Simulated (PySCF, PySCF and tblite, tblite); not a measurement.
# C₂H₁₁AsOSi₂: conformers and averaged spectra, part 3 of 4

PySCF and tblite. Atoms count from 0. The steps go on from the part before.

## (10) Single-point energy, conformer 3: B3LYP/def2-SVP in chloroform

Job settings and geometry (Å):

```
{"job": {"xc": "B3LYP", "basis": "def2-SVP", "solvent": "chloroform", "kind": "sp"}, "charge": 0, "multiplicity": 1}
C      2.853025     0.094303     0.479182
O      2.109678    -0.625107    -0.444992
Si     0.750158    -0.117327    -1.185743
As    -0.656595     0.955209     0.321440
C     -2.220007     1.071359    -0.886023
Si    -1.345074    -0.922053     1.505181
H      3.378185     0.922974    -0.005117
H      3.585516    -0.576264     0.930643
H      2.207745     0.503186     1.269789
H      1.097932     0.822799    -2.273254
H      0.358663    -1.398426    -1.775743
H     -3.095273     1.421389    -0.337474
H     -2.457764     0.108499    -1.337223
H     -2.020445     1.783624    -1.687237
H     -1.807983    -2.036705     0.663775
H     -2.472252    -0.565979     2.383247
H     -0.272507    -1.429453     2.369639
```

The program printed:

```text
coarse grid: 62888 points
cycle   1  E = -2972.3533456217  dE = -4.125e-01  |g| = 7.230e-01  |ddm| = 3.940e+00
cycle   2  E = -2972.1695764844  dE =  1.838e-01  |g| = 1.202e+00  |ddm| = 1.815e+00
cycle   3  E = -2972.4527706892  dE = -2.832e-01  |g| = 9.641e-02  |ddm| = 1.284e+00
cycle   4  E = -2972.4542178640  dE = -1.447e-03  |g| = 4.637e-02  |ddm| = 1.368e-01
cycle   5  E = -2972.4547781724  dE = -5.603e-04  |g| = 1.118e-02  |ddm| = 5.239e-02
cycle   6  E = -2972.4548120537  dE = -3.388e-05  |g| = 1.681e-03  |ddm| = 1.337e-02
cycle   7  E = -2972.4548130272  dE = -9.735e-07  |g| = 6.699e-04  |ddm| = 3.661e-03
final grid: 129648 points
cycle   8  E = -2972.4548249127  dE = -5.751e-08  |g| = 7.923e-04  |ddm| = 2.860e-03
cycle   9  E = -2972.4548248707  dE =  4.199e-08  |g| = 9.586e-04  |ddm| = 2.054e-03
cycle  10  E = -2972.4548250170  dE = -1.463e-07  |g| = 3.074e-05  |ddm| = 1.084e-03
cycle  11  E = -2972.4548250173  dE = -2.374e-10  |g| = 7.808e-06  |ddm| = 3.739e-05
converged SCF energy = -2972.4548250173
```

It took 9.9 s on 1 thread of INTEL XEON PLATINUM 8581C at 2.10GHz, shared host; peak memory 0.8 GiB.

This run: HOMO -6.57 eV, LUMO -0.28 eV; dipole 1.38 D.

## (11) Shieldings, conformer 4: KT3/pcSseg-1 in chloroform

Job settings and geometry (Å):

```
{"job": {"xc": "KT3", "basis": "pcSseg-1", "solvent": "chloroform", "kind": "nmr", "pop": false}, "charge": 0, "multiplicity": 1}
C     -2.744413     0.509445    -0.007036
O     -2.271502    -0.669900     0.549647
Si    -0.711428    -1.057803     0.806282
As     0.578601    -0.540792    -1.058207
C      2.244365    -1.369893    -0.384742
Si     1.136584     1.651087    -0.515043
H     -2.203394     0.750361    -0.933251
H     -2.629487     1.344442     0.690680
H     -3.802909     0.381311    -0.237623
H     -0.244037    -0.416224     2.056105
H     -0.887014    -2.489177     1.049471
H      3.084494    -1.106913    -1.028599
H      2.147292    -2.455925    -0.387938
H      2.475317    -1.052130     0.631611
H      1.447300     1.890141     0.904930
H      0.048410     2.574676    -0.871258
H      2.324822     2.069325    -1.274938
```

The program printed:

```text
coarse grid: 62888 points
cycle   1  E = -2987.8382832004  dE = -4.817e-01  |g| = 9.240e-01  |ddm| = 3.720e+00
cycle   2  E = -2987.2560805228  dE =  5.822e-01  |g| = 1.835e+00  |ddm| = 3.208e+00
cycle   3  E = -2987.9707754563  dE = -7.147e-01  |g| = 2.439e-01  |ddm| = 2.827e+00
cycle   4  E = -2987.9786301052  dE = -7.855e-03  |g| = 1.437e-01  |ddm| = 3.544e-01
cycle   5  E = -2987.9839179569  dE = -5.288e-03  |g| = 3.110e-02  |ddm| = 1.466e-01
cycle   6  E = -2987.9841891572  dE = -2.712e-04  |g| = 9.688e-03  |ddm| = 4.860e-02
cycle   7  E = -2987.9842161042  dE = -2.695e-05  |g| = 2.335e-03  |ddm| = 1.619e-02
cycle   8  E = -2987.9842167530  dE = -6.488e-07  |g| = 5.357e-04  |ddm| = 2.246e-03
final grid: 129648 points
cycle   9  E = -2987.9842370280  dE = -4.184e-08  |g| = 6.791e-04  |ddm| = 2.278e-03
cycle  10  E = -2987.9842369338  dE =  9.416e-08  |g| = 9.807e-04  |ddm| = 1.743e-03
cycle  11  E = -2987.9842371179  dE = -1.840e-07  |g| = 1.376e-04  |ddm| = 1.038e-03
cycle  12  E = -2987.9842371216  dE = -3.732e-09  |g| = 1.589e-05  |ddm| = 1.358e-04
cycle  13  E = -2987.9842371217  dE = -7.321e-11  |g| = 3.890e-06  |ddm| = 2.806e-05
converged SCF energy = -2987.9842371217

GIAO shielding tensors (ppm)
atom      isotropic    diamagn.    paramagn.     s11        s22        s33       span
  0 C      129.156     247.107    -117.950    102.705    106.019    178.745     76.039
  1 O      313.944     394.703     -80.759    230.250    335.342    376.239    145.989
  2 Si     363.851     882.831    -518.981    298.735    351.175    441.642    142.907
  3 As    1859.227    2886.613   -1027.386   1734.938   1748.510   2094.232    359.294
  4 C      186.297     248.123     -61.826    176.656    187.159    195.077     18.420
  5 Si     435.049     883.368    -448.319    389.776    422.142    493.228    103.452
  6 H       28.164      32.457      -4.293     23.122     28.801     32.569      9.447
  7 H       28.038      30.539      -2.501     24.597     25.606     33.912      9.314
  8 H       27.769      27.731       0.038     23.423     25.596     34.288     10.865
  9 H       26.126      31.032      -4.906     22.184     25.210     30.986      8.802
 10 H       26.465      30.420      -3.955     22.134     25.652     31.609      9.474
 11 H       30.710      28.944       1.766     24.951     27.562     39.617     14.666
 12 H       30.842      29.393       1.449     24.573     27.556     40.396     15.822
 13 H       30.709      30.918      -0.209     24.385     28.641     39.102     14.716
 14 H       27.829      30.487      -2.657     24.294     25.527     33.667      9.373
 15 H       27.736      30.390      -2.654     23.976     25.597     33.635      9.658
 16 H       27.748      29.841      -2.093     23.843     25.334     34.066     10.223
```

It took 19 s on 1 thread of INTEL XEON PLATINUM 8581C at 2.10GHz, shared host; peak memory 1 GiB.

This run: HOMO -5.91 eV, LUMO -1.26 eV; dipole 1.33 D.

## (12) Single-point energy, conformer 4: B3LYP/def2-SVP in chloroform

The job, as its differences from that of step 11:

```diff
@@ -1,2 +1,2 @@
-{"job": {"xc": "KT3", "basis": "pcSseg-1", "solvent": "chloroform", "kind": "nmr", "pop": false}, "charge": 0, "multiplicity": 1}
+{"job": {"xc": "B3LYP", "basis": "def2-SVP", "solvent": "chloroform", "kind": "sp"}, "charge": 0, "multiplicity": 1}
 C     -2.744413     0.509445    -0.007036
```

The program printed:

```text
coarse grid: 62888 points
cycle   1  E = -2972.3520047593  dE = -4.126e-01  |g| = 7.246e-01  |ddm| = 3.938e+00
cycle   2  E = -2972.1668927558  dE =  1.851e-01  |g| = 1.205e+00  |ddm| = 1.810e+00
cycle   3  E = -2972.4520491029  dE = -2.852e-01  |g| = 9.523e-02  |ddm| = 1.281e+00
cycle   4  E = -2972.4534414996  dE = -1.392e-03  |g| = 4.564e-02  |ddm| = 1.332e-01
cycle   5  E = -2972.4539787232  dE = -5.372e-04  |g| = 1.133e-02  |ddm| = 5.189e-02
cycle   6  E = -2972.4540138292  dE = -3.511e-05  |g| = 1.646e-03  |ddm| = 1.356e-02
cycle   7  E = -2972.4540147680  dE = -9.389e-07  |g| = 6.610e-04  |ddm| = 3.626e-03
final grid: 129648 points
cycle   8  E = -2972.4540117738  dE = -2.123e-08  |g| = 7.957e-04  |ddm| = 2.301e-03
cycle   9  E = -2972.4540117326  dE =  4.129e-08  |g| = 9.573e-04  |ddm| = 2.034e-03
cycle  10  E = -2972.4540118769  dE = -1.444e-07  |g| = 3.993e-05  |ddm| = 1.084e-03
cycle  11  E = -2972.4540118772  dE = -3.324e-10  |g| = 7.828e-06  |ddm| = 4.087e-05
converged SCF energy = -2972.4540118772
```

Wall time 9.3 s (1 thread of INTEL XEON PLATINUM 8581C at 2.10GHz, shared host); peak memory 0.8 GiB.

In short: HOMO -6.59 eV, LUMO -0.39 eV; dipole 1.30 D.

## (13) Shieldings, conformer 5: KT3/pcSseg-1 in chloroform

Job settings and geometry (Å):

```
{"job": {"xc": "KT3", "basis": "pcSseg-1", "solvent": "chloroform", "kind": "nmr", "pop": false}, "charge": 0, "multiplicity": 1}
C      2.478689     0.361922     0.811681
O      1.217364     0.141466     0.264365
Si     0.880352    -0.653140    -1.119203
As    -1.423394    -0.515986    -1.259338
C     -1.594928     1.429115    -0.902963
Si    -1.915132    -1.217461     0.902305
H      2.974450    -0.586209     1.032274
H      2.356142     0.927598     1.736263
H      3.106783     0.930294     0.121653
H      1.601778    -0.006171    -2.231749
H      1.427514    -2.018562    -1.048807
H     -1.290374     2.000092    -1.781159
H     -0.977541     1.734268    -0.060265
H     -2.634481     1.679289    -0.684079
H     -1.594356    -2.640671     1.079840
H     -3.363117    -1.071735     1.138986
H     -1.256748    -0.482079     1.990287
```

The program printed:

```text
coarse grid: 62888 points
cycle   1  E = -2987.8381097994  dE = -4.857e-01  |g| = 9.269e-01  |ddm| = 3.711e+00
cycle   2  E = -2987.2268959378  dE =  6.112e-01  |g| = 1.866e+00  |ddm| = 3.141e+00
cycle   3  E = -2987.9735680491  dE = -7.467e-01  |g| = 2.364e-01  |ddm| = 2.752e+00
cycle   4  E = -2987.9812802119  dE = -7.712e-03  |g| = 1.330e-01  |ddm| = 3.054e-01
cycle   5  E = -2987.9855957990  dE = -4.316e-03  |g| = 3.382e-02  |ddm| = 1.379e-01
cycle   6  E = -2987.9859389165  dE = -3.431e-04  |g| = 6.654e-03  |ddm| = 4.511e-02
cycle   7  E = -2987.9859528487  dE = -1.393e-05  |g| = 2.352e-03  |ddm| = 1.213e-02
cycle   8  E = -2987.9859536765  dE = -8.278e-07  |g| = 4.616e-04  |ddm| = 2.465e-03
final grid: 129648 points
cycle   9  E = -2987.9859840026  dE = -1.091e-07  |g| = 6.152e-04  |ddm| = 2.923e-03
cycle  10  E = -2987.9859839162  dE =  8.640e-08  |g| = 9.528e-04  |ddm| = 1.356e-03
cycle  11  E = -2987.9859840593  dE = -1.431e-07  |g| = 1.438e-04  |ddm| = 8.504e-04
cycle  12  E = -2987.9859840630  dE = -3.781e-09  |g| = 1.775e-05  |ddm| = 1.344e-04
cycle  13  E = -2987.9859840631  dE = -8.185e-11  |g| = 3.191e-06  |ddm| = 2.793e-05
converged SCF energy = -2987.9859840631

GIAO shielding tensors (ppm)
atom      isotropic    diamagn.    paramagn.     s11        s22        s33       span
  0 C      128.469     240.512    -112.043     99.891    100.665    184.850     84.959
  1 O      321.759     403.539     -81.781    275.707    333.285    356.283     80.576
  2 Si     374.075     884.210    -510.135    299.115    365.397    457.712    158.597
  3 As    1799.360    2885.900   -1086.540   1679.177   1739.800   1979.102    299.925
  4 C      181.619     249.834     -68.215    172.517    179.577    192.762     20.246
  5 Si     440.403     882.916    -442.513    397.447    430.328    493.433     95.986
  6 H       27.932      27.955      -0.023     23.866     25.053     34.877     11.011
  7 H       27.707      28.913      -1.206     23.229     25.386     34.508     11.279
  8 H       27.971      27.821       0.149     23.869     25.118     34.926     11.057
  9 H       26.442      30.321      -3.879     22.732     24.699     31.894      9.162
 10 H       26.544      30.425      -3.881     23.261     24.438     31.935      8.674
 11 H       30.619      30.234       0.385     25.045     26.986     39.825     14.779
 12 H       30.109      33.230      -3.121     23.613     29.473     37.242     13.629
 13 H       30.688      29.691       0.998     24.940     27.612     39.513     14.573
 14 H       27.848      29.801      -1.953     24.273     24.909     34.362     10.089
 15 H       27.869      29.517      -1.648     23.919     25.430     34.257     10.338
 16 H       27.806      30.742      -2.935     23.498     26.837     33.084      9.586
```

Run time: 21 s. Hardware: 1 thread of INTEL XEON PLATINUM 8581C at 2.10GHz, shared host; peak memory 1.1 GiB.

In short: HOMO -5.88 eV, LUMO -0.79 eV; dipole 1.96 D.

## (14) Single-point energy, conformer 5: B3LYP/def2-SVP in chloroform

The job, as its differences from that of step 13:

```diff
@@ -1,2 +1,2 @@
-{"job": {"xc": "KT3", "basis": "pcSseg-1", "solvent": "chloroform", "kind": "nmr", "pop": false}, "charge": 0, "multiplicity": 1}
+{"job": {"xc": "B3LYP", "basis": "def2-SVP", "solvent": "chloroform", "kind": "sp"}, "charge": 0, "multiplicity": 1}
 C      2.478689     0.361922     0.811681
```

The program printed:

```text
coarse grid: 62888 points
cycle   1  E = -2972.3557500257  dE = -4.210e-01  |g| = 7.187e-01  |ddm| = 3.938e+00
cycle   2  E = -2972.1654993192  dE =  1.903e-01  |g| = 1.209e+00  |ddm| = 1.822e+00
cycle   3  E = -2972.4547473813  dE = -2.892e-01  |g| = 9.456e-02  |ddm| = 1.286e+00
cycle   4  E = -2972.4561470100  dE = -1.400e-03  |g| = 4.291e-02  |ddm| = 1.209e-01
cycle   5  E = -2972.4565984502  dE = -4.514e-04  |g| = 1.198e-02  |ddm| = 4.976e-02
cycle   6  E = -2972.4566387483  dE = -4.030e-05  |g| = 1.417e-03  |ddm| = 1.330e-02
cycle   7  E = -2972.4566394096  dE = -6.613e-07  |g| = 4.960e-04  |ddm| = 2.619e-03
final grid: 129648 points
cycle   8  E = -2972.4566603836  dE = -5.506e-08  |g| = 5.940e-04  |ddm| = 2.879e-03
cycle   9  E = -2972.4566603590  dE =  2.453e-08  |g| = 7.189e-04  |ddm| = 1.467e-03
cycle  10  E = -2972.4566604543  dE = -9.522e-08  |g| = 5.804e-05  |ddm| = 7.678e-04
cycle  11  E = -2972.4566604549  dE = -6.439e-10  |g| = 1.030e-05  |ddm| = 5.693e-05
converged SCF energy = -2972.4566604549
```

It took 9.2 s on 1 thread of INTEL XEON PLATINUM 8581C at 2.10GHz, shared host; peak memory 0.8 GiB.

This run: HOMO -6.53 eV, LUMO 0.07 eV; dipole 2.08 D.

## (15) Shieldings, conformer 6: KT3/pcSseg-1 in chloroform

Job settings and geometry (Å):

```
{"job": {"xc": "KT3", "basis": "pcSseg-1", "solvent": "chloroform", "kind": "nmr", "pop": false}, "charge": 0, "multiplicity": 1}
C      2.967157    -0.026645    -0.614243
O      1.833822     0.048102    -1.414476
Si     0.380163    -0.615122    -1.092141
As    -0.272020    -0.094089     1.081812
C     -0.902811     1.752779     0.718780
Si    -2.350155    -1.116450     1.000709
H      3.461612    -0.994244    -0.739369
H      2.709343     0.099710     0.446462
H      3.654770     0.766537    -0.911644
H     -0.352696    -0.004396    -2.200543
H      0.444721    -2.077580    -1.278044
H     -0.052057     2.414037     0.548280
H     -1.457570     2.135463     1.577100
H     -1.549738     1.794036    -0.156986
H     -3.136810    -0.799571    -0.201884
H     -3.158255    -0.693836     2.155239
H     -2.226473    -2.576702     1.071040
```

The program printed:

```text
coarse grid: 62888 points
cycle   1  E = -2987.8385103430  dE = -4.863e-01  |g| = 9.275e-01  |ddm| = 3.722e+00
cycle   2  E = -2987.1950523504  dE =  6.435e-01  |g| = 1.898e+00  |ddm| = 3.172e+00
cycle   3  E = -2987.9723240562  dE = -7.773e-01  |g| = 2.479e-01  |ddm| = 2.794e+00
cycle   4  E = -2987.9814333480  dE = -9.109e-03  |g| = 1.376e-01  |ddm| = 3.572e-01
cycle   5  E = -2987.9861245890  dE = -4.691e-03  |g| = 3.531e-02  |ddm| = 1.474e-01
cycle   6  E = -2987.9864853519  dE = -3.608e-04  |g| = 9.327e-03  |ddm| = 5.003e-02
cycle   7  E = -2987.9865118794  dE = -2.653e-05  |g| = 2.334e-03  |ddm| = 1.548e-02
cycle   8  E = -2987.9865126491  dE = -7.697e-07  |g| = 5.592e-04  |ddm| = 2.555e-03
final grid: 129648 points
cycle   9  E = -2987.9865169804  dE = -9.861e-08  |g| = 7.333e-04  |ddm| = 3.174e-03
cycle  10  E = -2987.9865168526  dE =  1.278e-07  |g| = 1.119e-03  |ddm| = 1.801e-03
cycle  11  E = -2987.9865170732  dE = -2.205e-07  |g| = 1.669e-04  |ddm| = 1.122e-03
cycle  12  E = -2987.9865170784  dE = -5.238e-09  |g| = 2.085e-05  |ddm| = 1.566e-04
cycle  13  E = -2987.9865170785  dE = -1.073e-10  |g| = 3.630e-06  |ddm| = 3.545e-05
converged SCF energy = -2987.9865170785

GIAO shielding tensors (ppm)
atom      isotropic    diamagn.    paramagn.     s11        s22        s33       span
  0 C      131.380     244.759    -113.379    104.350    108.540    181.251     76.901
  1 O      323.775     397.393     -73.618    257.757    343.249    370.319    112.563
  2 Si     361.582     883.335    -521.753    271.684    370.691    442.372    170.688
  3 As    1861.096    2886.469   -1025.374   1694.454   1765.447   2123.386    428.932
  4 C      180.078     249.297     -69.220    171.400    175.734    193.099     21.699
  5 Si     446.465     882.537    -436.073    411.657    433.610    494.128     82.471
  6 H       28.069      28.058       0.011     24.293     25.189     34.726     10.433
  7 H       27.670      31.460      -3.790     22.240     28.282     32.487     10.248
  8 H       27.850      28.050      -0.200     23.849     25.314     34.387     10.538
  9 H       26.475      31.352      -4.877     21.809     26.264     31.352      9.543
 10 H       26.153      30.635      -4.482     21.200     25.675     31.583     10.383
 11 H       30.373      31.323      -0.950     24.243     27.783     39.092     14.848
 12 H       30.627      29.763       0.865     24.803     27.447     39.632     14.829
 13 H       30.464      31.620      -1.155     24.860     28.085     38.448     13.588
 14 H       27.977      29.392      -1.415     23.901     25.988     34.042     10.142
 15 H       27.917      29.106      -1.189     24.138     25.443     34.170     10.032
 16 H       28.013      29.410      -1.396     24.113     25.301     34.625     10.512
```

Run time: 21 s. Hardware: 1 thread of INTEL XEON PLATINUM 8581C at 2.10GHz, shared host; peak memory 1 GiB.

In short: HOMO -5.92 eV, LUMO -0.94 eV; dipole 1.19 D.

## (16) Single-point energy, conformer 6: B3LYP/def2-SVP in chloroform

The job, as its differences from that of step 15:

```diff
@@ -1,2 +1,2 @@
-{"job": {"xc": "KT3", "basis": "pcSseg-1", "solvent": "chloroform", "kind": "nmr", "pop": false}, "charge": 0, "multiplicity": 1}
+{"job": {"xc": "B3LYP", "basis": "def2-SVP", "solvent": "chloroform", "kind": "sp"}, "charge": 0, "multiplicity": 1}
 C      2.967157    -0.026645    -0.614243
```

The program printed:

```text
coarse grid: 62888 points
cycle   1  E = -2972.3528223332  dE = -4.185e-01  |g| = 7.270e-01  |ddm| = 3.936e+00
cycle   2  E = -2972.1482643566  dE =  2.046e-01  |g| = 1.239e+00  |ddm| = 1.859e+00
cycle   3  E = -2972.4540123060  dE = -3.057e-01  |g| = 9.554e-02  |ddm| = 1.333e+00
cycle   4  E = -2972.4554671505  dE = -1.455e-03  |g| = 4.361e-02  |ddm| = 1.324e-01
cycle   5  E = -2972.4559375398  dE = -4.704e-04  |g| = 1.251e-02  |ddm| = 5.134e-02
cycle   6  E = -2972.4559810103  dE = -4.347e-05  |g| = 1.382e-03  |ddm| = 1.384e-02
cycle   7  E = -2972.4559816706  dE = -6.603e-07  |g| = 6.049e-04  |ddm| = 3.201e-03
final grid: 129648 points
cycle   8  E = -2972.4559437091  dE = -4.923e-08  |g| = 7.995e-04  |ddm| = 2.940e-03
cycle   9  E = -2972.4559436542  dE =  5.486e-08  |g| = 1.009e-03  |ddm| = 2.354e-03
cycle  10  E = -2972.4559438360  dE = -1.818e-07  |g| = 6.008e-05  |ddm| = 1.210e-03
cycle  11  E = -2972.4559438369  dE = -8.185e-10  |g| = 1.260e-05  |ddm| = 6.652e-05
converged SCF energy = -2972.4559438369
```

Wall time 10 s (1 thread of INTEL XEON PLATINUM 8581C at 2.10GHz, shared host); peak memory 0.8 GiB.

Key values: HOMO -6.59 eV, LUMO -0.06 eV; dipole 1.22 D.

(Continued in part 4 of 4.)

Hardware used for the timed runs behind this: one thread of Intel Xeon Platinum 8581C. The machines were shared with other jobs.
